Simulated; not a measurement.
# Hf2Si: from a guess to a relaxed structure, part 3 of 3

Where does this trial cell of Hf2Si go when cell and atoms are let free?

DFT PBE, scalar-relativistic, plane waves, PAW.

## (4) Full relaxation

The end of the coarse run is made exact in the group found at a tolerance of 0.06 Å and reduced to its primitive cell.

File input.yaml:

```yaml
crystal:
  lattice:
    - [0.0, 5.6847054262, 5.6847054262]
    - [5.6847054262, 0.0, 5.6847054262]
    - [5.6847054262, 5.6847054262, 0.0]
  atoms:
    - { symbol: Hf, position: [0.125, 0.125, 0.125] }
    - { symbol: Hf, position: [0.125, 0.125, 0.625] }
    - { symbol: Hf, position: [0.125, 0.625, 0.125] }
    - { symbol: Hf, position: [0.625, 0.125, 0.125] }
    - { symbol: Si, position: [0.25, 0.25, 0.25] }
    - { symbol: Si, position: [0.0, 0.0, 0.0] }
basis:
  ecutwfc: 420
kpoints:
  mp_grid: { grid: [6, 6, 6] }
hamiltonian:
  xc: pbe
scf:
  occupations: { method: gaussian, width: 0.1 }
output:
  forces: true
  stress: true
  eigenvalues: true
relax:
  adjacent_minimum: "off"
  f_tol: 0.01
  max_steps: 80
  cell: { stress_tol: 0.05 }
```

Launch:

```console
dft run input.yaml --threads 1 --pin off --max-ram 2560MiB --backend cpu --events-out ev --progress --plain --runs-dir out
```

The program printed:

```text
Warning: RAYON_NUM_THREADS=1 ignored (pool sized by the plan → 1); use --threads N
Engine: dft, x86_64-unknown-linux-gnu
Pseudopotentials: kind: paw
Pseudopotential: Hf, paw, valence charge 26, recommended cutoff 420 eV (normal), Hf.paw
Pseudopotential: Si, paw, valence charge 4, recommended cutoff 420 eV (normal), Si.paw
Functional definition: PBE
  parameter kappa = 0.804
  parameter beta = 0.06672455060314922
  exchange = pbe_x(kappa = kappa, mu = beta*pi^2/3)
  correlation = pbe_c(beta = beta)
Crystal: 6 atoms, lattice volume = 367.412 Å³
Basis set: ecut = 420 eV, 7239 PW (Γ), exchange–correlation on 108×108×108 points (8 copies of the dense FFT grid, shifted against one another)
Bands: 68, of which v1, the nominal top of the filled ones, is band 56 counted from 1 (55 counted from 0)
Symmetry: 48 space group operations
Space group: Fd-3m (ITA 227), of the structure as read, at distance tolerance 7.2e-5 Å
k-points: 16 of 216
Non-local potential: Hf, projectors of the file, l = 0: 3, l = 1: 2, l = 2: 2, l = 3: 3
Non-local potential: Si, projectors of the file, l = 0: 2, l = 1: 2, l = 2: 2
PAW form: soft (Blöchl's): semilocal exchange-correlation on the pseudo side does not see the compensation charge
PAW one-centre angular grid: Hf, 590 points (default); XC on 64 Gauss nodes
PAW one-centre angular grid: Si, 110 points (default); XC on 64 Gauss nodes
Initial density: superposition of atomic densities (neutral atoms: chi_scale 0, normalization atom), corrected by the library's trained network
Initial wavefunctions: pseudopotential atomic-orbital guess
Functional: x = pbe(κ = 0.804, μ = 0.2195149727645171), c = pbe(β = 0.06672455060314922)
SCF iter   1: F=—  HF=-64142.616510 eV  |F-HF|=—  |Δ(HF+E_count)|=         —  Δρ=5.80e-3  dr2=1.21e-1  ethr=1.77e-3  ⟨swp⟩=6.3  Hψ=3656  notcnv=0
preconditioner: auto → LDOS  [metal: Δε(μ)=0.028 eV  Ē_g=10.884 eV  σ=0.100 eV  W_gap=0.16  n_scr=64 (ndim 8)  ℏωp=17.3 eV  f_vac=0.412  D(μ)=22.31/eV (n_scr^D=228)  β→1.0]
SCF iter   2: F=—  HF=-64142.624673 eV  |F-HF|=—  |Δ(HF+E_count)|=   8.16e-3  Δρ=2.41e-3  dr2=1.92e-2  ethr=1.08e-4  ⟨swp⟩=2.2  Hψ=2049  notcnv=0  defer=6
SCF iter   3: F=—  HF=-64142.625057 eV  |F-HF|=—  |Δ(HF+E_count)|=   3.84e-4  Δρ=8.30e-4  dr2=3.70e-3  ethr=1.71e-5  ⟨swp⟩=2.0  Hψ=1978  notcnv=0  defer=6
SCF iter   4: F=—  HF=-64142.626813 eV  |F-HF|=—  |Δ(HF+E_count)|=   1.76e-3  Δρ=5.27e-4  dr2=2.02e-3  ethr=3.30e-6  ⟨swp⟩=2.0  Hψ=1973  notcnv=0  defer=6
SCF iter   5: F=—  HF=-64142.625965 eV  |F-HF|=—  |Δ(HF+E_count)|=   8.48e-4  Δρ=1.94e-4  dr2=3.89e-4  ethr=1.81e-6  ⟨swp⟩=2.0  Hψ=1970  notcnv=0  defer=6
SCF iter   6: F=—  HF=-64142.626039 eV  |F-HF|=—  |Δ(HF+E_count)|=   7.42e-5  Δρ=6.63e-5  dr2=3.69e-5  ethr=3.47e-7  ⟨swp⟩=2.0  Hψ=1281  notcnv=0  defer=6
SCF iter   7: F=—  HF=-64142.625985 eV  |F-HF|=—  |Δ(HF+E_count)|=   5.42e-5  Δρ=1.37e-5  dr2=8.28e-7  ethr=3.29e-8  ⟨swp⟩=3.4  Hψ=2121  notcnv=0  defer=11
SCF iter   8: F=-64142.625986 eV  HF=-64142.625986 eV  |F-HF|=8.36e-8  |Δ(HF+E_count)|=   1.55e-6  Δρ=3.10e-6  dr2=3.09e-8  ethr=8.93e-11  ⟨swp⟩=8.4  Hψ=4513  notcnv=0
SCF 1 converged in 8 iterations: F = -64142.625986 eV  dr2 = 3.09e-8
relax step   1: F+E_penalty+E_count = -64142.62598645 eV  Δ(F+E_penalty+E_count) = +0.000e0 eV  max|allowed force component| = 1.012e-18 eV/Å  Δτ_max = 0.0000 Å  P = +0.391 GPa  Ω = 367.412 Å³  (8 SCF iters, dr2 threshold 1.00e-7 eV, accepted)
Crystal: 6 atoms, lattice volume = 373.452 Å³
Basis set: ecut = 420 eV, 7391 PW (Γ), exchange–correlation on 108×108×108 points (8 copies of the dense FFT grid, shifted against one another)
Initial density: handed on by an earlier stage of this run
Initial wavefunctions: those handed on with the density
iter 1 solved again at ethr=9.95e-6 eV; its pass at ethr=3.10e-3 eV (dr2=1.11e-2 eV) is discarded
SCF iter   1: F=—  HF=-64142.636384 eV  |F-HF|=—  |Δ(HF+E_count)|=         —  Δρ=9.76e-4  dr2=1.12e-2  ethr=9.95e-6  ⟨swp⟩=1.2  Hψ=4683  notcnv=0
preconditioner: auto → LDOS  [metal: Δε(μ)=0.014 eV  Ē_g=10.913 eV  σ=0.100 eV  W_gap=0.08  n_scr=64 (ndim 8)  ℏωp=17.2 eV  f_vac=0.422  D(μ)=23.39/eV (n_scr^D=258)  β→1.0]
SCF iter   2: F=—  HF=-64142.633640 eV  |F-HF|=—  |Δ(HF+E_count)|=   2.74e-3  Δρ=5.69e-4  dr2=1.46e-3  ethr=9.95e-6  ⟨swp⟩=2.0  Hψ=1283  notcnv=0
SCF iter   3: F=—  HF=-64142.633643 eV  |F-HF|=—  |Δ(HF+E_count)|=   2.59e-6  Δρ=2.79e-4  dr2=5.88e-4  ethr=1.30e-6  ⟨swp⟩=2.0  Hψ=1688  notcnv=0
SCF iter   4: F=—  HF=-64142.633537 eV  |F-HF|=—  |Δ(HF+E_count)|=   1.05e-4  Δρ=7.69e-5  dr2=2.35e-5  ethr=5.25e-7  ⟨swp⟩=2.9  Hψ=2095  notcnv=0
SCF iter   5: F=—  HF=-64142.633477 eV  |F-HF|=—  |Δ(HF+E_count)|=   5.99e-5  Δρ=4.84e-5  dr2=8.80e-6  ethr=2.10e-8  ⟨swp⟩=2.0  Hψ=2005  notcnv=0
SCF iter   6: F=—  HF=-64142.633467 eV  |F-HF|=—  |Δ(HF+E_count)|=   1.04e-5  Δρ=1.10e-5  dr2=4.35e-7  ethr=7.86e-9  ⟨swp⟩=2.0  Hψ=2011  notcnv=0
SCF iter   7: F=-64142.633468 eV  HF=-64142.633468 eV  |F-HF|=6.50e-8  |Δ(HF+E_count)|=   1.28e-6  Δρ=2.03e-6  dr2=3.15e-8  ethr=3.41e-10  ⟨swp⟩=6.7  Hψ=4188  notcnv=0
SCF 2 converged in 7 iterations: F = -64142.633468 eV  dr2 = 3.15e-8
relax step   2: F+E_penalty+E_count = -64142.63346834 eV  Δ(F+E_penalty+E_count) = -7.482e-3 eV  max|allowed force component| = 3.108e-18 eV/Å  Δτ_max = 0.0000 Å  P = +0.040 GPa  Ω = 373.452 Å³  energy of the carried Pulay correction = -5.416e-4 eV  (7 SCF iters, dr2 threshold 3.82e-7 eV, accepted)
Basis set: ecut = 420 eV, 7391 PW (Γ), exchange–correlation on 120×120×120 points (8 copies of the dense FFT grid, shifted against one another)
Initial wavefunctions: pseudopotential atomic-orbital guess (no wavefunctions were taken with the density)
iter 1 solved again at ethr=7.42e-8 eV; its pass at ethr=3.10e-3 eV (dr2=8.31e-5 eV) is discarded
SCF iter   1: F=—  HF=-64142.634098 eV  |F-HF|=—  |Δ(HF+E_count)|=         —  Δρ=1.37e-5  dr2=1.36e-7  ethr=7.42e-8  ⟨swp⟩=4.5  Hψ=7197  notcnv=0
preconditioner: auto → LDOS  [metal: Δε(μ)=0.002 eV  Ē_g=10.926 eV  σ=0.100 eV  W_gap=0.01  n_scr=64 (ndim 8)  ℏωp=17.2 eV  f_vac=0.420  D(μ)=23.33/eV (n_scr^D=258)  β→1.0]
SCF iter   2: F=—  HF=-64142.634032 eV  |F-HF|=—  |Δ(HF+E_count)|=   6.59e-5  Δρ=1.10e-5  dr2=3.30e-7  ethr=1.21e-10  ⟨swp⟩=3.9  Hψ=2937  notcnv=0
SCF iter   3: F=—  HF=-64142.634031 eV  |F-HF|=—  |Δ(HF+E_count)|=   7.14e-7  Δρ=2.36e-6  dr2=2.36e-8  ethr=1.21e-10  ⟨swp⟩=2.4  Hψ=2141  notcnv=0
SCF iter   4: F=—  HF=-64142.634031 eV  |F-HF|=—  |Δ(HF+E_count)|=   6.32e-9  Δρ=4.30e-7  dr2=2.24e-9  ethr=2.11e-11  ⟨swp⟩=2.0  Hψ=2012  notcnv=0
SCF iter   5: F=—  HF=-64142.634031 eV  |F-HF|=—  |Δ(HF+E_count)|=   3.11e-9  Δρ=1.88e-7  dr2=3.52e-10  ethr=2.00e-12  ⟨swp⟩=2.5  Hψ=1324  notcnv=0
SCF iter   6: F=-64142.634031 eV  HF=-64142.634031 eV  |F-HF|=1.46e-11  |Δ(HF+E_count)|=  1.09e-10  Δρ=6.35e-8  dr2=4.41e-11  ethr=1.00e-12  ⟨swp⟩=4.3  Hψ=4285  notcnv=0
SCF 3 converged in 6 iterations: F = -64142.634031 eV  dr2 = 4.41e-11
relax step   3: F+E_penalty+E_count = -64142.63403093 eV  Δ(F+E_penalty+E_count) = -5.626e-4 eV  max|allowed force component| = 2.578e-18 eV/Å  Δτ_max = 0.0000 Å  P = +0.040 GPa  Ω = 373.452 Å³  stress off target by 4.04e-2 GPa  SCF on the basis re-selected at this cell (its energy is not comparable with the rows above)  (6 SCF iters)
basis re-selected at this cell: Δ(F+E_penalty+E_count) = -5.626e-4 eV, ΔP = +0.001 GPa vs the last step (what re-selecting the basis moved, of the pressure what is left beyond the Pulay correction that the steps carried, after the strain that the cell walked since its last selection, with what the two solves' SCF thresholds leave and, on support functions, any second-order correction that the steps lacked; it is no measure of the basis error at this ecutwfc). The dense FFT grid was sized anew with the basis: this SCF ran on 60×60×60 points, the steps before it on 54×54×54, so part of this shift can come from that change (see relax.cell in the input reference). This SCF's stress stands 4.04e-2 GPa from its target on what of the cell is left free (relax.cell.stress_tol is 5.00e-2 GPa) and its largest allowed force component is 2.58e-18 eV/Å (relax.f_tol is 1.00e-2 eV/Å): within both
SCF converged after 6 iterations
Free energy (F): -64142.634031 eV
Harris-Foulkes:  -64142.634031 eV  (|F-HF|=1.46e-11)
Internal energy: -64142.517365 eV  (E = F + TS)
E sigma→0 (E₀):  -64142.575698 eV
Entropy (-TS):   -0.116666 eV (-19.444 meV/atom)
Fermi energy:    3.227745 eV
--- Per-component energies (eV) ---
  E_band       = -1719.294451
  E_kinetic    = 1759.698804
  E_local      = -37910.236557  (includes V_loc(G=0)·N_el)
  E_nonlocal   = -4924.150136
  E_hartree    = 17399.020970
  E_xc         = -1296.003243
  E_vxc        = -1138.033234  (∫ρ·V_xc dr)
  E_paw        = -28731.468900  (= ΣΔE_a)
  E_vpaw       = 5695.383396  (= ΣTr[D̂ρ^β])
  E_aug_tail   = 0.000008  (compensation charges beyond the density's cutoff)
  E_ewald      = -10439.378311
  E_smearing   = -0.116666  (= −TS)
  E_closure    = -0.000000  (closes the sum)
  Σ components = -64142.634031   (vs F -64142.634031, Δ=0.00e0)
--- Forces (eV/Å), atoms counted from 1 ---
  atom   1  Hf     0.00000000    -0.00000000     0.00000000
  atom   2  Hf     0.00000000    -0.00000000     0.00000000
  atom   3  Hf     0.00000000    -0.00000000     0.00000000
  atom   4  Hf     0.00000000    -0.00000000    -0.00000000
  atom   5  Si     0.00000000     0.00000000    -0.00000000
  atom   6  Si    -0.00000000    -0.00000000     0.00000000
  max |Σ_I F_I| component: 1.45e-18 eV/Å
--- Stress (GPa, compression-positive) ---
        0.040423       0.000000       0.000000
        0.000000       0.040423      -0.000000
        0.000000      -0.000000       0.040423
  P = ⅓ Tr σ = 0.0404 GPa (0.404 kbar)
--- Band table (eV; the first three rows and the last of 16) ---
  k-point 0: bands = ["-60.0853", "-60.0842", "-60.0842", "-60.0842", "-28.8470", "-28.8470", "-28.8457", "-28.8457", "-28.8457", "-28.8316", "-28.8316", "-28.8316", "-28.5004", "-28.4372", "-28.4372", "-28.4372", "-10.2288", "-10.2278", "-10.2278", "-10.2278", "-10.2276", "-10.2276", "-10.2276", "-10.2267", "-10.0487", "-10.0487", "-10.0487", "-10.0471", "-10.0471", "-10.0451", "-10.0451", "-10.0451", "-9.9443", "-9.9443", "-9.9443", "-9.9429", "-9.9429", "-9.9353", "-9.9353", "-9.9353", "-9.9314", "-9.9128", "-9.9128", "-9.9128", "-5.4361", "-3.2477", "-0.4780", "-0.4780", "-0.4780", "1.6400", "2.3008", "2.3008", "2.3008", "2.7412", "2.7412", "3.1416", "3.1416", "3.1416", "3.5686", "3.5686", "3.5686", "4.6207", "4.6207", "4.6207", "4.6469", "4.6469", "4.9586", "4.9586"]
  k-point 1: bands = ["-60.0852", "-60.0842", "-60.0842", "-60.0842", "-28.8467", "-28.8467", "-28.8456", "-28.8450", "-28.8450", "-28.8325", "-28.8325", "-28.8316", "-28.4973", "-28.4405", "-28.4373", "-28.4373", "-10.2288", "-10.2279", "-10.2278", "-10.2278", "-10.2276", "-10.2276", "-10.2276", "-10.2267", "-10.0487", "-10.0485", "-10.0485", "-10.0471", "-10.0471", "-10.0453", "-10.0453", "-10.0451", "-9.9443", "-9.9440", "-9.9440", "-9.9427", "-9.9427", "-9.9358", "-9.9358", "-9.9353", "-9.9306", "-9.9139", "-9.9129", "-9.9129", "-5.3628", "-3.4354", "-0.4429", "-0.4429", "-0.2628", "1.6422", "2.0980", "2.1053", "2.1053", "2.8426", "2.8426", "3.1530", "3.2074", "3.2074", "3.5762", "3.5762", "3.5916", "4.4803", "4.4803", "4.6153", "4.6386", "4.6386", "4.7616", "4.7616"]
  k-point 2: bands = ["-60.0851", "-60.0843", "-60.0842", "-60.0842", "-28.8465", "-28.8465", "-28.8454", "-28.8427", "-28.8427", "-28.8349", "-28.8349", "-28.8316", "-28.4898", "-28.4483", "-28.4374", "-28.4374", "-10.2286", "-10.2280", "-10.2278", "-10.2278", "-10.2276", "-10.2276", "-10.2274", "-10.2268", "-10.0487", "-10.0481", "-10.0481", "-10.0470", "-10.0470", "-10.0457", "-10.0457", "-10.0451", "-9.9442", "-9.9436", "-9.9436", "-9.9417", "-9.9417", "-9.9372", "-9.9372", "-9.9353", "-9.9286", "-9.9165", "-9.9129", "-9.9129", "-5.1770", "-3.8143", "-0.3659", "-0.3659", "0.2291", "1.3472", "1.8178", "1.8178", "2.0476", "2.9810", "2.9810", "3.0421", "3.3227", "3.3227", "3.5646", "3.6076", "3.6076", "4.0647", "4.0647", "4.6047", "4.6277", "4.6277", "4.7854", "4.7854"]
  k-point 15: bands = ["-60.0847", "-60.0847", "-60.0842", "-60.0842", "-28.8460", "-28.8460", "-28.8424", "-28.8424", "-28.8388", "-28.8388", "-28.8352", "-28.8352", "-28.4691", "-28.4691", "-28.4376", "-28.4376", "-10.2283", "-10.2283", "-10.2278", "-10.2278", "-10.2276", "-10.2276", "-10.2271", "-10.2271", "-10.0481", "-10.0481", "-10.0474", "-10.0474", "-10.0465", "-10.0465", "-10.0457", "-10.0457", "-9.9437", "-9.9437", "-9.9417", "-9.9417", "-9.9395", "-9.9395", "-9.9374", "-9.9374", "-9.9227", "-9.9227", "-9.9131", "-9.9131", "-4.5904", "-4.5904", "-0.1639", "-0.1639", "0.9096", "0.9096", "1.2864", "1.2864", "2.6321", "2.6321", "3.2259", "3.2259", "3.3264", "3.3264", "3.4352", "3.4352", "3.9389", "3.9389", "4.1629", "4.1629", "4.2425", "4.2425", "4.6037", "4.6037"]
--- Relaxed structure (2 steps of the walk, 2 accepted, 1 SCFs on fresh bases) ---
  F+E_penalty+E_count = -64142.63403093 eV   max|allowed force component| = 2.578e-18 eV/Å   (the final SCF, on the basis selected at the relaxed cell)
  cell:  # Å, volume = 373.4519 Å³
    - [-1.305689083429495e-34, 5.715684039678419, 5.715684039678419]
    - [5.715684039678419, 1.0509204817847153e-34, 5.715684039678419]
    - [5.715684039678419, 5.715684039678419, -1.9107645123358472e-35]
  atoms:
    - { symbol: Hf, position: [0.125, 0.125, 0.125] }
    - { symbol: Hf, position: [0.125, 0.125, 0.6249999999999999] }
    - { symbol: Hf, position: [0.125, 0.6249999999999999, 0.125] }
    - { symbol: Hf, position: [0.6249999999999999, 0.125, 0.125] }
    - { symbol: Si, position: [0.25, 0.25, 0.25] }
    - { symbol: Si, position: [1.5998488048145071e-34, -1.8257098125530256e-34, -9.222657815989513e-35] }
```

It took 25 s on 1 thread of AMD EPYC 9R45 (Zen 5), shared host; peak memory 0.82 GiB.

The steps of the relaxation:

```csv
step,E - E(step 1) (eV/cell),largest force component (eV/Å),pressure (GPa),volume (Å³)
1,0.0000,0.0000,0.39,367.41
2,-0.0075,0.0000,0.04,373.45
3,-0.0080,0.0000,0.04,373.45
```

Step 1 is the start. Step 3 repeats the geometry before it on a plane-wave basis chosen anew for that cell, so its energy need not be comparable with the rows above.

Lengths and angles in the start's conventional setting:

|  | before | after | change |
| --- | --- | --- | --- |
| a (Å) | 11.369 | 11.431 | +0.5 % |
| b (Å) | 11.369 | 11.431 | +0.5 % |
| c (Å) | 11.369 | 11.431 | +0.5 % |
| volume (Å³/atom) | 61.24 | 62.24 | +1.6 % |
| shortest distance (Å) | 2.462 | 2.475 | +0.5 % |
| space group (0.01 Å) | Fd-3m | Fd-3m | same |

Forces and stress were held to the start's 48 operations: a distortion of lower symmetry was not tested.

## (5) Summary of results

The summary covers parts 1 to 3. Changes of volume or cell count from the first structure of part 1.

| quantity | value |
| --- | --- |
| symmetry at the end (tolerance 0.05 Å) | space group Fd-3m (No. 227) |
| conventional cell | a = 11.431 Å, b = 11.431 Å, c = 11.431 Å, α = 90.00°, β = 90.00°, γ = 90.00° |
| volume | 62.24 Å³/atom |
| energy over the elements | +2.41 eV/atom |
| gap on the mesh | none (metal) |

In words: The space group Fd-3m (No. 227) is kept, and the volume per atom grows by 225.4 % from the first guess. With a positive formation energy it can't be a ground state. No finished test with a distortion of lower symmetry is shown, so the end may be a saddle point. Spin-orbit coupling is left out for Hf.
